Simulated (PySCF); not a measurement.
# GdCl6 (-3): ligand-field states, part 2 of 2

PySCF 2.14.0. Atoms count from 0. Earlier steps stand in the parts before.

## Step 5: Ligand-field states: state-averaged CASSCF (axial bond length × 1.05) in water

The job: settings as JSON, then the geometry in Å.

```
{"job": {"kind": "lf", "basis": {"metal": "x2c-TZVPall", "ligand": "x2c-SVPall"}, "nevpt": false, "solvent": "water", "roots": {"8": 1, "6": 48, "4": 120, "2": 113}, "reuse": true}, "charge": -3, "metal": "Gd", "open_shell": "f7"}
Gd     0.000000     0.000000     0.000000
Cl     0.000000     0.000000     2.780400
Cl     0.000000     0.000000    -2.780400
Cl     2.648000     0.000000     0.000000
Cl    -2.648000     0.000000     0.000000
Cl     0.000000     2.648000     0.000000
Cl    -0.000000    -2.648000     0.000000
```

With the program's defaults for keys left out, this is: state-averaged CASSCF of the metal f shell, state-interaction spin-orbit coupling.

Output:

```text
basis functions 212, electrons 169, active (7e, 7o)
start from the orbitals of the previous structure
stage 1: DIIS on the effective Fock matrix, level shift 0.30
cycle   1  E = -14030.9569962772  dE = -1.403e+04  max|g| = 2.035e+01
cycle   2  E = -14032.3617230346  dE = -1.405e+00  max|g| = 4.554e-01
cycle   3  E = -14031.6207819741  dE =  7.409e-01  max|g| = 1.105e+00
cycle   4  E = -14030.7329086484  dE =  8.879e-01  max|g| = 1.616e+00
cycle   5  E = -14028.7500852568  dE =  1.983e+00  max|g| = 1.848e+00
cycle   6  E = -14031.4014864585  dE = -2.651e+00  max|g| = 1.217e+00
cycle   7  E = -14032.3050643226  dE = -9.036e-01  max|g| = 4.624e-01
cycle   8  E = -14032.3982846086  dE = -9.322e-02  max|g| = 1.797e-01
cycle   9  E = -14032.4201294285  dE = -2.184e-02  max|g| = 1.416e-01
cycle  10  E = -14032.4219168493  dE = -1.787e-03  max|g| = 1.443e-01
cycle  11  E = -14032.3987549693  dE =  2.316e-02  max|g| = 2.832e-01
cycle  12  E = -14032.1254790766  dE =  2.733e-01  max|g| = 6.945e-01
cycle  13  E = -14031.3018397611  dE =  8.236e-01  max|g| = 1.289e+00
cycle  14  E = -14030.2760209750  dE =  1.026e+00  max|g| = 1.772e+00
cycle  15  E = -14028.6859895519  dE =  1.590e+00  max|g| = 2.234e+00
stage 2: quasi-Newton rotations from the point of smallest gradient
cycle  17  E = -14032.4444461354  dE = -2.432e-02  max|g| = 1.785e-01
cycle  18  E = -14032.4554382803  dE = -1.099e-02  max|g| = 2.595e-02
cycle  19  E = -14032.4556798241  dE = -2.415e-04  max|g| = 3.672e-03
cycle  20  E = -14032.4557035559  dE = -2.373e-05  max|g| = 6.759e-04
cycle  21  E = -14032.4557042575  dE = -7.016e-07  max|g| = 1.435e-04
cycle  22  E = -14032.4557043273  dE = -6.979e-08  max|g| = 4.636e-05
cycle  23  E = -14032.4557043289  dE = -1.583e-09  max|g| = 7.652e-06
converged average energy = -14032.4557043289

 mult deg   label        CASSCF/cm-1   NEVPT2/cm-1
   8   1   8A1u                0.0
   6   2   6Eu             40086.9
   6   1   6A2u            40095.7
   6   1   6A1u            42814.2
   6   2   6T1u            42825.8
   6   2   6T2u            42825.8
   6   2   6Eu             42827.9
   6   3   6T2u            42865.6
   6   1   6A1u            42868.8
   6   1   6B2u            42876.9
   6   1   6B1u            42878.7
   6   1   6B2u            48042.0
   6   3   6T2u            48068.7
   6   1   6A1u            48106.1
   6   1   6A1u            64616.6
   6   1   6A2u            64675.2
   6   2   6Eu             64693.2
   6   1   6B1u            64731.9
   6   1   6A1u            64752.7
   6   1   6B2u            64771.6
   6   2   6Eu             64826.7
   4   5   4T2u            65626.9
   6   1   6B1u            65685.5
   6   2   6Eu             65723.5
   4   3   4T2u            65745.0
   4   1   4A1u            65745.2
   6   1   6A2u            65765.6
   4   6   4T2u            65772.9
   4   2   4Eu             65792.8
   4   2   4T1u            65797.5
   4   2   4Eu             65798.0
   4   2   4Eu             65801.4
   4   2   4T2u            65802.7
   4   1   4T2u            65802.9
   6   2   6Eu             65804.0
   6   1   6B2u            65831.3
   4   1   4A2u            68571.2
   4   2   4Eu             68573.5
   4   2   4Eu             68574.4
   4   1   4A2u            68623.8
   4   1   4T2u            68626.9
   4   2   4T2u            68627.4
   4   1   4T1u            68627.9
   4   1   4B2u            68630.8
   4   3   4T2u            69567.0
   4   2   4Eu             69569.0
   4   2   4T2u            69583.7
   4   2   4T1u            69584.0
   4   1   4T2u            69586.9
   4   1   4B2u            69587.1
   4   1   4A2u            69637.5
   4   3   4Eu             69641.5
   4   2   4Eu             69643.9
   4   1   4B2u            71712.2
   4   2   4T2u            71717.9
   4   1   4A2u            71718.6
   4   3   4T1u            71718.8
   4   3   4T2u            71719.2
   4   1   4T1u            71720.0
   4   2   4T2u            71720.2

spin-orbit levels / cm-1
      0.00  x2  8A1u 0.98
      0.02  x6  8A1u 0.98
  38844.78  x2  6A2u 0.46 6Eu 0.36 6T2u 0.08
  38850.29  x2  6Eu 0.43 6A2u 0.39 4T2u 0.06
  38865.93  x2  6Eu 0.58 6A2u 0.24 4T2u 0.06
  38894.29  x2  6Eu 0.82 6T2u 0.07 4T2u 0.06
  39346.15  x2  6Eu 0.86 6T2u 0.05
  39346.92  x2  6Eu 0.68 6A2u 0.20 6T2u 0.07
  39379.10  x2  6A2u 0.61 6Eu 0.27 6T2u 0.06
  39849.52  x2  6Eu 0.65 6A2u 0.28 6T2u 0.03
  39867.75  x2  6Eu 0.54 6A2u 0.39 6T2u 0.03
  42218.64  x2  6T1u 0.27 6T2u 0.26 6Eu 0.25
  42258.64  x2  6T2u 0.22 6T2u 0.16 6Eu 0.15
  42260.58  x2  6T2u 0.35 6T1u 0.17 6T2u 0.12
  42292.54  x2  6T2u 0.22 6B2u 0.19 6B1u 0.19
  42569.68  x2  6T2u 0.32 6Eu 0.23 6T2u 0.13
  42575.62  x2  6T2u 0.26 6T1u 0.19 6T2u 0.16
  42595.12  x2  6T1u 0.21 6T2u 0.20 6A1u 0.18
  42600.96  x2  6T2u 0.21 6B1u 0.15 6A1u 0.15
  42621.86  x2  6Eu 0.20 6T2u 0.19 6B2u 0.16
  42769.85  x2  6T1u 0.32 6A1u 0.25 6Eu 0.20
  42770.94  x2  6T2u 0.26 6T1u 0.24 6A1u 0.22
  42774.01  x2  6T1u 0.30 6Eu 0.28 6A1u 0.18
  42780.06  x2  6T2u 0.29 6T1u 0.24 6T2u 0.21
  42784.55  x2  6T2u 0.36 6T1u 0.18 6T2u 0.16
  42788.91  x2  6Eu 0.39 6T2u 0.19 6B2u 0.13
  42809.30  x2  6T2u 0.71 6A1u 0.21 6B1u 0.05
  42809.73  x2  6T2u 0.62 6A1u 0.30 6B1u 0.04
```

It took 49 s on 1 thread of Arm Neoverse V1, shared host; peak memory 0.88 GiB.

In short:

```csv
quantity,value
spin-orbit constant ζ,1544 cm⁻¹
```

Powder susceptibility:

```csv
T (K),χT (cm³ K/mol),μ(eff)
2,7.849,7.92
20,7.849,7.92
100,7.849,7.92
300,7.849,7.92
```

## Step 6: Ligand-field states: state-averaged CASSCF (axial bond length × 1.1) in water

Settings changed since step 5:

```diff
@@ -2,4 +2,4 @@
 Gd     0.000000     0.000000     0.000000
-Cl     0.000000     0.000000     2.780400
-Cl     0.000000     0.000000    -2.780400
+Cl     0.000000     0.000000     2.912800
+Cl     0.000000     0.000000    -2.912800
 Cl     2.648000     0.000000     0.000000
```

Method: state-averaged CASSCF of the metal f shell, state-interaction spin-orbit coupling.

Output:

```text
basis functions 212, electrons 169, active (7e, 7o)
start from the orbitals of the previous structure
stage 1: DIIS on the effective Fock matrix, level shift 0.30
cycle   1  E = -14032.2641568744  dE = -1.403e+04  max|g| = 1.007e+01
cycle   2  E = -14032.4019828789  dE = -1.378e-01  max|g| = 2.005e-01
cycle   3  E = -14031.6636302258  dE =  7.384e-01  max|g| = 1.111e+00
cycle   4  E = -14030.8421184941  dE =  8.215e-01  max|g| = 1.591e+00
cycle   5  E = -14023.1339466913  dE =  7.708e+00  max|g| = 3.792e+00
cycle   6  E = -14018.2055445811  dE =  4.928e+00  max|g| = 3.929e+00
cycle   7  E = -14017.0248557577  dE =  1.181e+00  max|g| = 4.179e+00
cycle   8  E = -14020.1679988254  dE = -3.143e+00  max|g| = 4.054e+00
cycle   9  E = -14022.9139946296  dE = -2.746e+00  max|g| = 3.824e+00
cycle  10  E = -14026.7563378064  dE = -3.842e+00  max|g| = 2.439e+00
cycle  11  E = -14027.3879992089  dE = -6.317e-01  max|g| = 2.277e+00
cycle  12  E = -14025.6580485072  dE =  1.730e+00  max|g| = 3.231e+00
cycle  13  E = -14024.0678484147  dE =  1.590e+00  max|g| = 3.036e+00
cycle  14  E = -14025.0078146167  dE = -9.400e-01  max|g| = 2.765e+00
cycle  15  E = -14028.3050270808  dE = -3.297e+00  max|g| = 2.259e+00
stage 2: quasi-Newton rotations from the point of smallest gradient
cycle  17  E = -14032.4497697259  dE = -4.779e-02  max|g| = 5.762e-02
cycle  18  E = -14032.4511188642  dE = -1.349e-03  max|g| = 6.463e-02
cycle  19  E = -14032.4529796644  dE = -1.861e-03  max|g| = 3.414e-03
cycle  20  E = -14032.4529935125  dE = -1.385e-05  max|g| = 8.204e-04
cycle  21  E = -14032.4529946568  dE = -1.144e-06  max|g| = 1.266e-04
cycle  22  E = -14032.4529947011  dE = -4.423e-08  max|g| = 2.422e-05
cycle  23  E = -14032.4529947039  dE = -2.829e-09  max|g| = 5.661e-06
converged average energy = -14032.4529947039

 mult deg   label        CASSCF/cm-1   NEVPT2/cm-1
   8   1   8A1u                0.0
   6   2   6Eu             40104.1
   6   1   6A2u            40124.2
   6   2   6T2u            42840.3
   6   2   6Eu             42842.7
   6   1   6A2u            42853.7
   6   2   6Eu             42857.7
   6   3   6T2u            42884.3
   6   1   6A1u            42885.3
   6   1   6B2u            42907.6
   6   1   6B1u            42908.7
   6   1   6B2u            48051.0
   6   1   6B1u            48070.4
   6   2   6Eu             48106.6
   6   1   6A1u            48149.4
   6   1   6A1u            64650.6
   6   1   6A2u            64696.9
   6   2   6Eu             64721.2
   6   1   6B1u            64741.2
   6   1   6B2u            64744.2
   6   1   6A1u            64795.3
   6   2   6Eu             64822.9
   4   3   4Eu             65660.7
   4   2   4Eu             65664.4
   6   3   6T2u            65749.6
   4   3   4T2u            65774.9
   4   1   4A1u            65775.1
   4   4   4T2u            65805.7
   6   1   6A2u            65807.2
   4   2   4T2u            65825.7
   4   2   4T2u            65828.2
   4   1   4Eu             65832.5
   4   2   4Eu             65832.7
   4   4   4T1u            65833.2
   4   2   4T1u            65840.8
   6   2   6Eu             65879.0
   6   1   6B2u            65923.4
   4   1   4A2u            68609.5
   4   2   4Eu             68613.2
   4   2   4Eu             68613.2
   4   1   4A2u            68655.5
   4   3   4T2u            68661.3
   4   2   4T2u            68665.9
   4   2   4Eu             69604.9
   4   2   4T2u            69605.6
   4   1   4A1u            69605.7
   4   2   4Eu             69616.0
   4   1   4A2u            69626.1
   4   2   4Eu             69627.3
   4   1   4B2u            69628.1
   4   2   4T1u            69667.1
   4   3   4T1u            69679.9
   4   1   4A1u            69682.1
   4   5   4T2u            71752.6
   4   2   4T1u            71756.6
   4   3   4T1u            71757.1
   4   2   4T2u            71759.7
   4   2   4T2u            71760.2
   4   1   4A1u            71761.3
   4   2   4Eu             72605.2

spin-orbit levels / cm-1
      0.00  x2  8A1u 0.98
      0.01  x2  8A1u 0.98
      0.04  x2  8A1u 0.98
      0.07  x2  8A1u 0.98
  38845.39  x2  6A2u 0.45 6Eu 0.37 6Eu 0.06
  38859.13  x2  6Eu 0.43 6A2u 0.39 4Eu 0.03
  38890.52  x2  6Eu 0.57 6A2u 0.25 6A1u 0.05
  38941.63  x2  6Eu 0.82 4Eu 0.06 6Eu 0.05
  39351.11  x2  6Eu 0.87
  39361.25  x2  6Eu 0.72 6A2u 0.16 6Eu 0.06
  39418.65  x2  6A2u 0.61 6Eu 0.27 6Eu 0.04
  39865.60  x2  6Eu 0.62 6A2u 0.31
  39899.28  x2  6Eu 0.53 6A2u 0.40
  42241.89  x2  6T2u 0.31 6Eu 0.30 6Eu 0.19
  42274.54  x2  6T2u 0.26 6Eu 0.23 6T2u 0.23
  42282.31  x2  6T2u 0.37 6Eu 0.17 6A2u 0.13
  42322.01  x2  6B2u 0.23 6B1u 0.23 6Eu 0.20
  42589.35  x2  6T2u 0.30 6Eu 0.23 6T2u 0.16
  42596.84  x2  6Eu 0.26 6T2u 0.21 6T2u 0.20
  42613.20  x2  6T2u 0.21 6T2u 0.19 6A1u 0.17
  42622.24  x2  6T2u 0.25 6Eu 0.18 6T2u 0.17
  42654.81  x2  6Eu 0.30 6B2u 0.19 6B1u 0.17
  42789.98  x2  6Eu 0.46 6T2u 0.42 6T2u 0.04
  42790.83  x2  6T2u 0.42 6Eu 0.38 6Eu 0.07
  42799.26  x2  6Eu 0.29 6A2u 0.23 6T2u 0.19
  42800.90  x2  6Eu 0.25 6T2u 0.22 6A2u 0.18
  42806.94  x2  6Eu 0.25 6A2u 0.20 6T2u 0.15
  42818.34  x2  6Eu 0.56 6B2u 0.13 6T2u 0.12
  42827.02  x2  6T2u 0.72 6A1u 0.21
  42827.41  x2  6T2u 0.62 6A1u 0.28 6B1u 0.04
```

It took 49 s on 1 thread of Arm Neoverse V1, shared host; peak memory 0.87 GiB.

In short:

```csv
quantity,value
spin-orbit constant ζ,1545 cm⁻¹
```

Powder susceptibility:

```csv
T (K),χT (cm³ K/mol),μ(eff)
2,7.849,7.92
20,7.849,7.92
100,7.849,7.92
300,7.849,7.92
```

## Step 7: The runs side by side

From the CASSCF states (cm⁻¹; the spread is that of the fitted one-electron ligand-field levels):

```csv
step,setting,ground state,next state,orbital spread,ζ,"μ(eff), 300 K"
2,as given,8A1u,6T1u at 40055,556,1543,7.92
3,axial bond length × 0.9,8A1u,6P at 39907,981,1539,7.92
4,axial bond length × 0.95,8A1u,6A2u at 39995,750,1542,7.92
5,axial bond length × 1.05,8A1u,6Eu at 40087,591,1544,7.92
6,axial bond length × 1.1,8A1u,6Eu at 40104,650,1545,7.92
```

## Step 8: Summary of results

The summary covers parts 1 to 2.

| quantity | value |
| --- | --- |
| spin-orbit constant ζ (step 2, state-averaged CASSCF in water) | 1543 cm⁻¹ |
| ground multiplicity, μ(eff) at 300 K (step 2, 6 donors at 2.65 Å) | 8, 7.92 μB |
| ground multiplicity, μ(eff) at 300 K (step 3, 6 donors at 2.38 to 2.65 Å) | 8, 7.92 μB |
| ground multiplicity, μ(eff) at 300 K (step 4, 6 donors at 2.52 to 2.65 Å) | 8, 7.92 μB |
| ground multiplicity, μ(eff) at 300 K (step 5, 6 donors at 2.65 to 2.78 Å) | 8, 7.92 μB |
| ground multiplicity, μ(eff) at 300 K (step 6, 6 donors at 2.65 to 2.91 Å) | 8, 7.92 μB |

In words: In step 2, χT goes from 7.85 at 2 K to 7.85 cm³ K/mol at 300 K: nearly flat, so one level governs the whole range. The spread of the ligand-field levels runs from 556 cm⁻¹ (as given) to 981 cm⁻¹ (axial bond length × 0.9); μ(eff) at 300 K: 7.92 μB.
